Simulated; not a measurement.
# AlIn3As4: levels at named points, part 2 of 4

Aim: the gap, band edges and levels at named points of AlIn3As4.

DFT PBEsol, scalar-relativistic, plane waves, PAW.

**3. Coarse relaxation**

Changes to input.yaml since step 2:

```diff
@@ -34 +34,6 @@
   eigenvalues: true
+relax:
+  adjacent_minimum: "off"
+  f_tol: 0.05
+  max_steps: 80
+  cell: { stress_tol: 0.5 }
```

Command:

```
$ dft run input.yaml --threads 4 --pin off --max-ram 10240MiB --backend cpu --events-out ev --progress --plain --runs-dir out
```

The log of the run:

```text
Warning: RAYON_NUM_THREADS=4 ignored (pool sized by the plan → 4); use --threads N
[... 8 set-up lines as earlier in the session ...]
Crystal: 16 atoms, lattice volume = 419.635 Å³
Basis set: ecut = 420 eV, 8099 PW (Γ), exchange–correlation on 120×120×120 points (8 copies of the dense FFT grid, shifted against one another)
Bands: 123, of which v1, the nominal top of the filled ones, is band 102 counted from 1 (101 counted from 0)
[... 2 set-up lines as earlier in the session ...]
k-points: 18 of 64 (time reversal used)
[... 13 set-up lines as earlier in the session ...]
SCF iter   1: F=—  HF=-72709.215354 eV  |F-HF|=—  |Δ(HF+E_count)|=         —  Δρ=4.20e-3  dr2=1.22e-1  ethr=1.77e-3  ⟨swp⟩=6.7  Hψ=9112  notcnv=0
preconditioner: auto → Resta (q_TF=auto, 2.419 Å⁻¹)  ε∞=3.4  [insulator: Δε(μ)=0.166 eV  Ē_g=13.047 eV  σ=0.100 eV  W_gap=0.74  n_scr=112 (ndim 8)  ℏωp=20.2 eV  f_vac=0.072  D(μ)=0.28/eV (n_scr^D=0)  ε∞_Penn≈3.4]
SCF iter   2: F=—  HF=-72709.179113 eV  |F-HF|=—  |Δ(HF+E_count)|=   3.62e-2  Δρ=1.85e-3  dr2=2.62e-2  ethr=5.98e-5  ⟨swp⟩=2.6  Hψ=4060  notcnv=0  defer=1
SCF iter   3: F=—  HF=-72709.173229 eV  |F-HF|=—  |Δ(HF+E_count)|=   5.88e-3  Δρ=5.16e-4  dr2=2.24e-3  ethr=1.29e-5  ⟨swp⟩=2.0  Hψ=2473  notcnv=0  defer=1
SCF iter   4: F=—  HF=-72709.173421 eV  |F-HF|=—  |Δ(HF+E_count)|=   1.92e-4  Δρ=2.05e-4  dr2=2.66e-4  ethr=1.10e-6  ⟨swp⟩=2.3  Hψ=3661  notcnv=0  defer=1
SCF iter   5: F=—  HF=-72709.173600 eV  |F-HF|=—  |Δ(HF+E_count)|=   1.79e-4  Δρ=4.85e-5  dr2=1.24e-5  ethr=1.30e-7  ⟨swp⟩=2.0  Hψ=3808  notcnv=0  defer=1
SCF iter   6: F=—  HF=-72709.173808 eV  |F-HF|=—  |Δ(HF+E_count)|=   2.07e-4  Δρ=1.29e-5  dr2=7.16e-7  ethr=6.09e-9  ⟨swp⟩=2.0  Hψ=3823  notcnv=0  defer=10
SCF iter   7: F=—  HF=-72709.173808 eV  |F-HF|=—  |Δ(HF+E_count)|=   6.73e-7  Δρ=3.76e-6  dr2=7.82e-8  ethr=4.90e-11  ⟨swp⟩=10.9  Hψ=11391  notcnv=0
SCF iter   8: F=-72709.173808 eV  HF=-72709.173808 eV  |F-HF|=5.85e-9  |Δ(HF+E_count)|=   1.51e-8  Δρ=1.13e-6  dr2=5.77e-9  ethr=3.83e-11  ⟨swp⟩=4.0  Hψ=7565  notcnv=0
SCF 1 converged in 8 iterations: F = -72709.173808 eV  dr2 = 5.77e-9
relax step   1: F+E_penalty+E_count = -72709.17380843 eV  Δ(F+E_penalty+E_count) = +0.000e0 eV  max|allowed force component| = 1.257e0 eV/Å  Δτ_max = 0.0000 Å  P = +1.661 GPa  Ω = 419.635 Å³  (8 SCF iters, dr2 threshold 1.00e-7 eV, accepted)
Crystal: 16 atoms, lattice volume = 435.427 Å³
Basis set: ecut = 420 eV, 8609 PW (Γ), exchange–correlation on 120×120×120 points (8 copies of the dense FFT grid, shifted against one another)
Initial density: handed on by an earlier stage of this run
Initial wavefunctions: those handed on with the density
iter 1 solved again at ethr=8.83e-5 eV; its pass at ethr=3.10e-3 eV (dr2=1.80e-1 eV) is discarded
SCF iter   1: F=—  HF=-72709.492367 eV  |F-HF|=—  |Δ(HF+E_count)|=         —  Δρ=6.73e-3  dr2=1.81e-1  ethr=8.83e-5  ⟨swp⟩=1.4  Hψ=11926  notcnv=0
preconditioner: auto → Kerker (q_TF=auto, 2.404 Å⁻¹)  [metal: Δε(μ)=0.053 eV  Ē_g=12.847 eV  σ=0.100 eV  W_gap=0.28  n_scr=112 (ndim 8)  ℏωp=19.8 eV  f_vac=0.071  D(μ)=0.49/eV (n_scr^D=0)]
SCF iter   2: F=—  HF=-72709.462165 eV  |F-HF|=—  |Δ(HF+E_count)|=   3.02e-2  Δρ=3.93e-3  dr2=7.81e-2  ethr=8.83e-5  ⟨swp⟩=1.1  Hψ=2216  notcnv=0
SCF iter   3: F=—  HF=-72709.446084 eV  |F-HF|=—  |Δ(HF+E_count)|=   1.61e-2  Δρ=6.93e-4  dr2=9.93e-3  ethr=3.83e-5  ⟨swp⟩=2.0  Hψ=4145  notcnv=0
SCF iter   4: F=—  HF=-72709.444290 eV  |F-HF|=—  |Δ(HF+E_count)|=   1.79e-3  Δρ=4.27e-4  dr2=4.18e-3  ethr=4.87e-6  ⟨swp⟩=2.1  Hψ=4019  notcnv=0
SCF iter   5: F=—  HF=-72709.443330 eV  |F-HF|=—  |Δ(HF+E_count)|=   9.60e-4  Δρ=2.13e-4  dr2=1.12e-3  ethr=2.05e-6  ⟨swp⟩=2.0  Hψ=4045  notcnv=0
SCF iter   6: F=—  HF=-72709.443304 eV  |F-HF|=—  |Δ(HF+E_count)|=   2.63e-5  Δρ=8.95e-5  dr2=1.30e-4  ethr=5.51e-7  ⟨swp⟩=2.0  Hψ=2602  notcnv=0
SCF iter   7: F=—  HF=-72709.443298 eV  |F-HF|=—  |Δ(HF+E_count)|=   5.24e-6  Δρ=4.65e-5  dr2=2.63e-5  ethr=6.37e-8  ⟨swp⟩=2.0  Hψ=4051  notcnv=0
SCF iter   8: F=—  HF=-72709.443295 eV  |F-HF|=—  |Δ(HF+E_count)|=   2.92e-6  Δρ=2.72e-5  dr2=6.81e-6  ethr=1.29e-8  ⟨swp⟩=2.0  Hψ=4051  notcnv=0
SCF iter   9: F=-72709.443300 eV  HF=-72709.443299 eV  |F-HF|=4.41e-7  |Δ(HF+E_count)|=   3.95e-6  Δρ=1.08e-5  dr2=1.54e-6  ethr=7.84e-10  ⟨swp⟩=4.7  Hψ=9537  notcnv=0
SCF 2 converged in 9 iterations: F = -72709.443300 eV  dr2 = 1.54e-6
relax step   2: F+E_penalty+E_count = -72709.44329981 eV  Δ(F+E_penalty+E_count) = -2.695e-1 eV  max|allowed force component| = 6.872e-1 eV/Å  Δτ_max = 0.1911 Å  P = -1.042 GPa  Ω = 435.427 Å³  energy of the carried Pulay correction = -3.034e-3 eV  (9 SCF iters, dr2 threshold 1.60e-6 eV, accepted)
Crystal: 16 atoms, lattice volume = 429.511 Å³
Basis set: ecut = 420 eV, 8383 PW (Γ), exchange–correlation on 120×120×120 points (8 copies of the dense FFT grid, shifted against one another)
iter 1 solved again at ethr=1.34e-5 eV; its pass at ethr=3.10e-3 eV (dr2=2.73e-2 eV) is discarded
SCF iter   1: F=—  HF=-72709.604855 eV  |F-HF|=—  |Δ(HF+E_count)|=         —  Δρ=2.66e-3  dr2=2.66e-2  ethr=1.34e-5  ⟨swp⟩=2.1  Hψ=10537  notcnv=0
preconditioner: auto → Kerker (q_TF=auto, 2.410 Å⁻¹)  [metal: Δε(μ)=0.050 eV  Ē_g=12.924 eV  σ=0.100 eV  W_gap=0.27  n_scr=112 (ndim 8)  ℏωp=20.0 eV  f_vac=0.057  D(μ)=0.44/eV (n_scr^D=0)]
SCF iter   2: F=—  HF=-72709.600329 eV  |F-HF|=—  |Δ(HF+E_count)|=   4.53e-3  Δρ=1.56e-3  dr2=1.21e-2  ethr=1.30e-5  ⟨swp⟩=1.0  Hψ=2214  notcnv=0
SCF iter   3: F=—  HF=-72709.597605 eV  |F-HF|=—  |Δ(HF+E_count)|=   2.72e-3  Δρ=2.79e-4  dr2=1.84e-3  ethr=5.91e-6  ⟨swp⟩=2.1  Hψ=3896  notcnv=0
SCF iter   4: F=—  HF=-72709.597310 eV  |F-HF|=—  |Δ(HF+E_count)|=   2.95e-4  Δρ=1.66e-4  dr2=7.12e-4  ethr=9.00e-7  ⟨swp⟩=2.0  Hψ=4049  notcnv=0
SCF iter   5: F=—  HF=-72709.597278 eV  |F-HF|=—  |Δ(HF+E_count)|=   3.20e-5  Δρ=9.35e-5  dr2=2.08e-4  ethr=3.49e-7  ⟨swp⟩=2.0  Hψ=4043  notcnv=0
SCF iter   6: F=—  HF=-72709.597238 eV  |F-HF|=—  |Δ(HF+E_count)|=   4.02e-5  Δρ=3.87e-5  dr2=2.29e-5  ethr=1.02e-7  ⟨swp⟩=2.0  Hψ=2596  notcnv=0
SCF iter   7: F=—  HF=-72709.597237 eV  |F-HF|=—  |Δ(HF+E_count)|=   7.47e-7  Δρ=1.82e-5  dr2=3.71e-6  ethr=1.12e-8  ⟨swp⟩=2.0  Hψ=4051  notcnv=0
SCF iter   8: F=-72709.597237 eV  HF=-72709.597237 eV  |F-HF|=4.30e-8  |Δ(HF+E_count)|=   1.07e-8  Δρ=1.06e-5  dr2=1.13e-6  ethr=7.84e-10  ⟨swp⟩=6.8  Hψ=10077  notcnv=0
SCF 3 converged in 8 iterations: F = -72709.597237 eV  dr2 = 1.13e-6
relax step   3: F+E_penalty+E_count = -72709.59723744 eV  Δ(F+E_penalty+E_count) = -1.539e-1 eV  max|allowed force component| = 4.326e-2 eV/Å  Δτ_max = 0.0731 Å  P = -0.217 GPa  Ω = 429.511 Å³  energy of the carried Pulay correction = -1.911e-3 eV  (8 SCF iters, dr2 threshold 1.60e-6 eV, accepted)
Initial wavefunctions: pseudopotential atomic-orbital guess (no wavefunctions were taken with the density)
iter 1 solved again at ethr=1.06e-7 eV; its pass at ethr=3.10e-3 eV (dr2=2.16e-4 eV) is discarded
SCF iter   1: F=—  HF=-72709.598917 eV  |F-HF|=—  |Δ(HF+E_count)|=         —  Δρ=3.30e-5  dr2=1.70e-6  ethr=1.06e-7  ⟨swp⟩=3.1  Hψ=14207  notcnv=0
preconditioner: auto → Kerker (q_TF=auto, 2.410 Å⁻¹)  [metal: Δε(μ)=0.055 eV  Ē_g=12.928 eV  σ=0.100 eV  W_gap=0.30  n_scr=112 (ndim 8)  ℏωp=20.0 eV  f_vac=0.061  D(μ)=0.43/eV (n_scr^D=0)]
SCF iter   2: F=—  HF=-72709.599107 eV  |F-HF|=—  |Δ(HF+E_count)|=   1.90e-4  Δρ=1.78e-5  dr2=8.33e-7  ethr=8.32e-10  ⟨swp⟩=2.0  Hψ=4043  notcnv=0
SCF iter   3: F=—  HF=-72709.599110 eV  |F-HF|=—  |Δ(HF+E_count)|=   3.07e-6  Δρ=6.79e-6  dr2=3.62e-7  ethr=4.08e-10  ⟨swp⟩=2.0  Hψ=2317  notcnv=0
SCF iter   4: F=—  HF=-72709.599110 eV  |F-HF|=—  |Δ(HF+E_count)|=   3.20e-7  Δρ=2.58e-6  dr2=1.03e-7  ethr=1.77e-10  ⟨swp⟩=2.0  Hψ=4024  notcnv=0
SCF iter   5: F=—  HF=-72709.599110 eV  |F-HF|=—  |Δ(HF+E_count)|=   4.04e-8  Δρ=1.29e-6  dr2=2.33e-8  ethr=5.06e-11  ⟨swp⟩=2.0  Hψ=4051  notcnv=0
SCF iter   6: F=-72709.599110 eV  HF=-72709.599110 eV  |F-HF|=3.11e-9  |Δ(HF+E_count)|=   2.42e-9  Δρ=4.54e-7  dr2=4.37e-9  ethr=7.84e-12  ⟨swp⟩=5.2  Hψ=7068  notcnv=0
SCF 4 converged in 6 iterations: F = -72709.599110 eV  dr2 = 4.37e-9
relax step   4: F+E_penalty+E_count = -72709.59911027 eV  Δ(F+E_penalty+E_count) = -1.873e-3 eV  max|allowed force component| = 4.325e-2 eV/Å  Δτ_max = 0.0000 Å  P = -0.216 GPa  Ω = 429.511 Å³  stress off target by 2.67e-1 GPa  SCF on the basis re-selected at this cell (its energy is not comparable with the rows above)  (6 SCF iters)
basis re-selected at this cell: Δ(F+E_penalty+E_count) = -1.873e-3 eV, ΔP = +0.001 GPa vs the last step (what re-selecting the basis moved, of the pressure what is left beyond the Pulay correction that the steps carried, after the strain that the cell walked since its last selection, with what the two solves' SCF thresholds leave and, on support functions, any second-order correction that the steps lacked; it is no measure of the basis error at this ecutwfc). This SCF's stress stands 2.67e-1 GPa from its target on what of the cell is left free (relax.cell.stress_tol is 5.00e-1 GPa) and its largest allowed force component is 4.33e-2 eV/Å (relax.f_tol is 5.00e-2 eV/Å): within both
SCF converged after 6 iterations
Free energy (F): -72709.599110 eV
Harris-Foulkes:  -72709.599110 eV  (|F-HF|=3.11e-9)
Internal energy: -72709.596943 eV  (E = F + TS)
E sigma→0 (E₀):  -72709.598027 eV
Entropy (-TS):   -0.002167 eV (-0.135 meV/atom)
Fermi energy:    7.277652 eV
--- Per-component energies (eV) ---
  E_band       = -2474.949785
  E_kinetic    = 2332.557127
  E_local      = -24504.319354  (includes V_loc(G=0)·N_el)
  E_nonlocal   = -3114.155398
  E_hartree    = 12041.634476
  E_xc         = -1986.306866
  E_vxc        = -1288.400202  (∫ρ·V_xc dr)
  E_paw        = -39762.787043  (= ΣΔE_a)
  E_vpaw       = 16.096487  (= ΣTr[D̂ρ^β])
  E_aug_tail   = 0.000213  (compensation charges beyond the density's cutoff)
  E_ewald      = -17725.405222
  E_core_change = 9.185122  (= ΣΔE_core)
  E_smearing   = -0.002167  (= −TS)
  E_closure    = -0.000000  (closes the sum)
  Σ components = -72709.599110   (vs F -72709.599110, Δ=0.00e0)
--- Forces (eV/Å), atoms counted from 1 ---
  atom   1  Al     0.00000000     0.00000000    -0.04325227
  atom   2  Al     0.00000000     0.00000000    -0.04325227
  atom   3  In    -0.03693786     0.03693786    -0.00777654
  atom   4  In    -0.03693786     0.03693786    -0.00777654
  atom   5  In     0.03693786    -0.03693786    -0.00777654
  atom   6  In     0.03693786    -0.03693786    -0.00777654
  atom   7  In     0.00000000     0.00000000    -0.02234850
  atom   8  In     0.00000000     0.00000000    -0.02234850
  atom   9  As    -0.00000000    -0.00000000     0.03351699
  atom  10  As    -0.00000000    -0.00000000     0.03351699
  atom  11  As     0.03222933    -0.03222933     0.01967161
  atom  12  As     0.03222933    -0.03222933     0.01967161
  atom  13  As    -0.03222933     0.03222933     0.01967161
  atom  14  As    -0.03222933     0.03222933     0.01967161
  atom  15  As    -0.00000000    -0.00000000     0.00829425
  atom  16  As    -0.00000000    -0.00000000     0.00829425
  max |Σ_I F_I| component: 1.23e-6 eV/Å
--- Stress (GPa, compression-positive) ---
       -0.250421       0.016567      -0.000000
        0.016567      -0.250421      -0.000000
       -0.000000      -0.000000      -0.146838
  P = ⅓ Tr σ = -0.2159 GPa (-2.159 kbar)
--- Band table (eV; the first three rows and the last of 18) ---
  k-point 0: bands = ["-27.7435", "-27.7435", "-27.7405", "-27.7404", "-27.7280", "-27.7278", "-27.7265", "-27.7264", "-27.7231", "-27.7225", "-27.6787", "-27.6783", "-27.6783", "-27.6781", "-27.6781", "-27.6779", "-27.6779", "-27.6779", "-27.6655", "-27.6654", "-27.6651", "-27.6650", "-27.6636", "-27.6634", "-27.6634", "-27.6633", "-27.6626", "-27.6625", "-27.6623", "-27.6622", "-27.6134", "-27.6134", "-27.6133", "-27.6131", "-27.6129", "-27.6129", "-27.6045", "-27.6044", "-27.6043", "-27.6043", "-7.2038", "-7.1975", "-7.1468", "-7.1252", "-7.0899", "-7.0840", "-7.0387", "-7.0105", "-7.0102", "-6.9991", "-6.9919", "-6.9878", "-6.9709", "-6.9543", "-6.9525", "-6.9512", "-6.9455", "-6.9406", "-6.9364", "-6.9263", "-6.9075", "-6.8996", "-6.8979", "-6.8978", "-6.8934", "-6.8905", "-6.8812", "-6.8630", "-6.8620", "-6.8557", "-4.5944", "-3.2256", "-3.2067", "-3.1541", "-3.1392", "-2.6526", "-2.6254", "-2.6174", "1.4467", "1.4608", "1.4643", "1.4673", "1.4792", "1.6191", "1.6586", "4.8367", "4.8683", "4.9096", "4.9200", "4.9496", "5.0304", "6.0464", "6.0974", "6.1701", "6.2618", "6.2813", "6.3035", "6.4056", "6.4134", "7.1521", "7.1742", "7.2391", "7.2936", "8.1189", "8.2329", "8.3467", "8.3539", "8.6466", "8.7093", "8.7237", "8.9164", "9.1913", "9.5293", "11.0941", "11.1046", "11.1355", "11.6165", "11.6913", "11.7267", "11.8080", "11.8573", "11.8761", "12.0475"]
  k-point 1: bands = ["-27.7435", "-27.7435", "-27.7405", "-27.7404", "-27.7280", "-27.7278", "-27.7265", "-27.7264", "-27.7231", "-27.7225", "-27.6786", "-27.6784", "-27.6782", "-27.6781", "-27.6781", "-27.6780", "-27.6779", "-27.6779", "-27.6655", "-27.6654", "-27.6652", "-27.6651", "-27.6636", "-27.6635", "-27.6634", "-27.6633", "-27.6626", "-27.6625", "-27.6623", "-27.6622", "-27.6134", "-27.6134", "-27.6133", "-27.6131", "-27.6129", "-27.6129", "-27.6045", "-27.6044", "-27.6043", "-27.6043", "-7.1966", "-7.1872", "-7.1463", "-7.1204", "-7.0944", "-7.0771", "-7.0411", "-7.0187", "-7.0062", "-6.9988", "-6.9891", "-6.9867", "-6.9693", "-6.9561", "-6.9558", "-6.9533", "-6.9476", "-6.9469", "-6.9322", "-6.9222", "-6.9063", "-6.9041", "-6.9016", "-6.8985", "-6.8966", "-6.8946", "-6.8822", "-6.8658", "-6.8642", "-6.8572", "-4.4381", "-3.4670", "-3.1716", "-3.1221", "-3.0862", "-2.7465", "-2.7287", "-2.7126", "1.5890", "1.6204", "1.6269", "1.6895", "1.7080", "1.8164", "2.1435", "4.5352", "4.5477", "4.5895", "5.0075", "5.0175", "5.1470", "5.2847", "5.3012", "5.4336", "5.5112", "5.9141", "5.9984", "6.0894", "6.3140", "6.4018", "7.0407", "7.0624", "8.2945", "8.5632", "8.7689", "8.9524", "9.0130", "9.2528", "9.2878", "9.2917", "9.7274", "9.9002", "10.1631", "11.2050", "11.3508", "11.3790", "11.3936", "11.4929", "11.5075", "11.8714", "11.9733", "12.2513", "12.3572"]
  k-point 2: bands = ["-27.7435", "-27.7435", "-27.7405", "-27.7404", "-27.7280", "-27.7278", "-27.7265", "-27.7264", "-27.7231", "-27.7225", "-27.6785", "-27.6785", "-27.6781", "-27.6781", "-27.6781", "-27.6780", "-27.6779", "-27.6779", "-27.6654", "-27.6653", "-27.6652", "-27.6651", "-27.6636", "-27.6635", "-27.6634", "-27.6633", "-27.6626", "-27.6625", "-27.6623", "-27.6622", "-27.6134", "-27.6134", "-27.6133", "-27.6131", "-27.6129", "-27.6129", "-27.6045", "-27.6044", "-27.6043", "-27.6043", "-7.1886", "-7.1749", "-7.1457", "-7.1153", "-7.0976", "-7.0731", "-7.0455", "-7.0284", "-7.0018", "-6.9969", "-6.9846", "-6.9801", "-6.9693", "-6.9617", "-6.9583", "-6.9577", "-6.9564", "-6.9463", "-6.9217", "-6.9165", "-6.9132", "-6.9076", "-6.9043", "-6.9038", "-6.8992", "-6.8964", "-6.8830", "-6.8697", "-6.8653", "-6.8586", "-4.0274", "-3.9921", "-3.0848", "-3.0117", "-2.9507", "-2.9214", "-2.8829", "-2.8387", "1.7823", "1.8138", "1.8236", "1.8852", "1.9024", "2.0112", "3.4162", "3.7296", "4.3539", "4.4319", "4.4830", "4.5111", "4.5291", "4.5713", "5.2694", "5.2925", "5.5248", "5.5981", "5.6177", "5.6335", "6.4637", "6.5391", "6.8124", "6.8301", "8.4752", "8.7412", "9.0569", "9.2651", "9.4574", "9.6371", "9.6440", "9.6618", "11.3179", "11.3914", "11.5369", "11.5785", "11.6202", "11.6324", "11.6760", "11.7404", "11.9877", "12.0005", "12.0736", "12.6406", "12.8005"]
  k-point 17: bands = ["-27.7435", "-27.7435", "-27.7405", "-27.7404", "-27.7280", "-27.7278", "-27.7265", "-27.7264", "-27.7231", "-27.7225", "-27.6786", "-27.6783", "-27.6782", "-27.6781", "-27.6781", "-27.6779", "-27.6779", "-27.6779", "-27.6655", "-27.6654", "-27.6651", "-27.6650", "-27.6636", "-27.6634", "-27.6634", "-27.6633", "-27.6626", "-27.6625", "-27.6623", "-27.6622", "-27.6134", "-27.6134", "-27.6133", "-27.6131", "-27.6129", "-27.6129", "-27.6045", "-27.6044", "-27.6043", "-27.6043", "-7.1862", "-7.1542", "-7.1313", "-7.1197", "-7.1181", "-7.0849", "-7.0428", "-7.0224", "-6.9873", "-6.9863", "-6.9863", "-6.9837", "-6.9832", "-6.9691", "-6.9664", "-6.9549", "-6.9535", "-6.9410", "-6.9273", "-6.9177", "-6.9106", "-6.9104", "-6.8999", "-6.8986", "-6.8958", "-6.8921", "-6.8890", "-6.8797", "-6.8702", "-6.8620", "-3.8325", "-3.7942", "-3.2971", "-3.2837", "-3.2271", "-3.2241", "-2.6064", "-2.5773", "1.6376", "1.6896", "2.2893", "2.3020", "2.3633", "2.4230", "3.4252", "3.8197", "4.1661", "4.2538", "4.2576", "4.3189", "4.3629", "4.4445", "4.4661", "4.4806", "5.4726", "5.6646", "5.9399", "5.9637", "6.0418", "6.1840", "6.3291", "6.3419", "9.1599", "9.5173", "9.6825", "9.8404", "10.0212", "10.0359", "10.0473", "10.2347", "11.3789", "11.4008", "11.4687", "11.8539", "12.0433", "12.0825", "12.0870", "12.0969", "12.1470", "12.3254", "12.4573", "12.6411", "12.6421"]
--- Relaxed structure (3 steps of the walk, 3 accepted, 1 SCFs on fresh bases) ---
  F+E_penalty+E_count = -72709.59911027 eV   max|allowed force component| = 4.325e-2 eV/Å   (the final SCF, on the basis selected at the relaxed cell)
  cell:  # Å, volume = 429.5114 Å³
    - [-5.993086293238503, -0.0014017167895279399, 5.979207807398642]
    - [-5.9944880100280304, -5.9944880100280304, 4.891557151579766e-33]
    - [-0.0014017167895279399, -5.993086293238503, 5.979207807398642]
  atoms:
    - { symbol: Al, position: [0.0007761937979179136, 0.49922380620208207, 0.0007761937979179136] }
    - { symbol: Al, position: [0.0007761937979179137, -0.0007761937979179133, 0.0007761937979179135] }
    - { symbol: In, position: [0.0006115245182412576, 0.49982844950517524, 0.49973157647140826] }
    - { symbol: In, position: [0.0006115245182412576, -0.00017155049482475704, 0.49973157647140826] }
    - { symbol: In, position: [0.49973157647140826, 0.49982844950517524, 0.0006115245182412576] }
    - { symbol: In, position: [0.49973157647140826, -0.00017155049482475704, 0.0006115245182412576] }
    - { symbol: In, position: [0.49906826175314145, 0.5009317382468585, 0.49906826175314145] }
    - { symbol: In, position: [0.49906826175314145, 0.0009317382468585489, 0.49906826175314145] }
    - { symbol: As, position: [0.11506916435785682, 0.1349308356421432, 0.11506916435785682] }
    - { symbol: As, position: [0.11506916435785682, 0.6349308356421431, 0.11506916435785682] }
    - { symbol: As, position: [0.11988038719907307, 0.11990992741898632, 0.6402997579629541] }
    - { symbol: As, position: [0.11988038719907301, 0.6199099274189863, 0.6402997579629542] }
    - { symbol: As, position: [0.6402997579629541, 0.11990992741898632, 0.11988038719907307] }
    - { symbol: As, position: [0.6402997579629542, 0.6199099274189863, 0.11988038719907301] }
    - { symbol: As, position: [0.6245631339394065, 0.12543686606059345, 0.6245631339394065] }
    - { symbol: As, position: [0.6245631339394065, 0.6254368660605937, 0.6245631339394065] }
```

Wall time 2.3 min (4 threads of Arm Neoverse V1, shared host); peak memory 1.7 GiB.

Step by step:

```
step  energy from step 1 (eV/cell)  largest force component (eV/Å)  pressure (GPa)  volume (Å³)
   1                        0.0000                          1.2567            1.66       419.64
   2                       -0.2695                          0.6872           -1.04       435.43
   3                       -0.4234                          0.0433           -0.22       429.51
   4                       -0.4253                          0.0433           -0.22       429.51
```

Step 1 is the start. Step 4 repeats the geometry before it on a plane-wave basis chosen anew for that cell, so its energy need not be comparable with the rows above.

|  | before | after | change |
| --- | --- | --- | --- |
| a (Å) | 8.404 | 8.466 | +0.7 % |
| b (Å) | 8.404 | 8.477 | +0.9 % |
| c (Å) | 8.404 | 8.466 | +0.7 % |
| α (°) | 60.00 | 59.95 | -0.1 % |
| β (°) | 60.00 | 60.06 | +0.1 % |
| γ (°) | 60.00 | 59.95 | -0.1 % |
| volume (Å³/atom) | 26.23 | 26.84 | +2.4 % |
| shortest distance (Å) | 2.573 | 2.492 | -3.1 % |
| space group (0.01 Å) | Amm2 | Amm2 | same |

Forces and stress were held to the start's 8 operations: a distortion of lower symmetry was not tested.

(Part 2 of 4 ends here.)
